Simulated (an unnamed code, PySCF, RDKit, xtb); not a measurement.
**Which structure has the formula [CH5ClFSi2]+?**

Task: start from the formula [CH5ClFSi2]+ (charge +1), draw up candidate structures, narrow them down in stages, and characterise the one that lies lowest at 298.15 K.

The funnel: GFN2-xTB relaxations, single points with a density functional, relaxations at r2SCAN-D4/def2-SVP, harmonic vibrations, and a last energy at a higher level. All values are calculated.

7 further runs of the same task are left out: 7 set aside as unsound or not needed.

## 1. Drawing up candidates

A program enumerates the bonding patterns with one Lewis structure each (two rings at most, one unusual centre or charged pair), with their diastereomers. O–O, O–halogen and N–halogen bonds and N–N–N chains are not drawn. That gives 39 candidates.

c049 F[SiH2][C@H]([SiH2+])Cl; c109 F[C@H]([SiH3])[SiH+]Cl; c135 C[SiH+][Si@H](F)Cl; c153 F[SiH2][CH+][SiH2]Cl; c154 [CH2+][SiH2][Si@H](F)Cl; c157 FC[SiH2][SiH+]Cl; c163 F[Si+](Cl)C[SiH3]; c194 F[CH+][SiH2][SiH2]Cl; c207 F[SiH2][SiH+]CCl; c281 FC[Si+]([SiH3])Cl; c358 F[C@H](Cl)[SiH2][SiH2+]; c371 F[SiH+]C[SiH2]Cl; c408 C[Si@H](Cl)[SiH+]F; c423 F[CH+][Si@H]([SiH3])Cl; c445 F[C@]([SiH2+])([SiH3])Cl; c464 [CH2+][Si@H](F)[SiH2]Cl; c498 F[SiH+][C@H]([SiH3])Cl; c601 F[C+]([SiH3])[SiH2]Cl; c609 C[Si@](F)([SiH2+])Cl; c625 F[Si@H]([SiH3])[CH+]Cl; c631 FC[Si@H]([SiH2+])Cl; c642 FC[SiH+][SiH2]Cl; c668 F[C@H]([SiH2+])[SiH2]Cl; c672 C[Si+](F)[SiH2]Cl; c686 C[SiH2][Si+](F)Cl; c694 C[Si+](Cl)[SiH2]F; c700 F[SiH2][C+]([SiH3])Cl; c703 [CH2+][Si@H](Cl)[SiH2]F; c710 F[C+](Cl)[SiH2][SiH3]; c712 F[C@H](Cl)[SiH+][SiH3]; c771 F[Si@H](Cl)[CH+][SiH3]; c787 F[SiH+][SiH2]CCl; c790 C[Si@H](F)[SiH+]Cl; c814 F[SiH2][SiH2][CH+]Cl; c844 [CH2+][Si@](F)([SiH3])Cl; c866 F[Si@H]([SiH2+])CCl; c871 F[SiH2]C[SiH+]Cl; c909 F[Si+]([SiH3])CCl; c962 F[Si@H](Cl)C[SiH2+].

Candidates are built by distance geometry, with a force field where one applies, in up to four conformers (letters a to d). 16 starts with atoms placed at random are added, to find patterns that the rules miss.

Q: Predict the outcome of this search (final energies at CCSD(T)/def2-SVP + MP2/def2-TZVPP - MP2/def2-SVP).

| quantity | value |
| --- | --- |
| lowest structure found | F[Si@H]1C[SiH2][Cl+]1, singlet, C1 |
| next finalist | Cl[Si@@H]1C[SiH2][F+]1, singlet, 4.1 kcal/mol higher in G |
| share at equilibrium, among the finalists | 99.9 % |
| harmonic wavenumbers, lowest and highest (r2SCAN-D4/def2-SVP) | 48 and 3133 cm⁻¹ |
| rotational constants, same geometry | 0.1182, 0.06889, 0.05056 cm⁻¹ |
| HOMO energy (PBE0/def2-TZVPD) | -14.54 eV |
| LUMO energy (PBE0/def2-TZVPD) | -6.34 eV |
| HOMO–LUMO gap (PBE0/def2-TZVPD) | 8.21 eV |
| lowest excitation (TD-CAM-B3LYP/def2-SVPD) | 7.09 eV (f = 0.013) |
| lowest triplet excitation, same level, Tamm-Dancoff | 6.64 eV |
| vertical ionisation energy | 16.56 eV |
| vertical recombination energy (electron added) | 4.67 eV |
| vertical triplet less singlet | +6.38 eV |

The lowest structure found is `F[Si@H]1C[SiH2][Cl+]1`. The margin of 4.1 kcal/mol over the next finalist is beyond the usual error of the last level; it says nothing of structures that weren't ranked. r2SCAN-D4/def2-SVP, r2SCAN-D4/def2-SVP, relaxed, HF/def2-SVP and MP2/def2-SVP favour the singlet Cl[Si@@H]1C[SiH2][F+]1. 12 minima inside the window were never screened. The search is not exhaustive (a finite list of starts, one conformer a finalist), so a lower isomer can't be ruled out. Patterns outside the rules of the enumeration were met only by chance.

One program was a development build of the unnamed code.
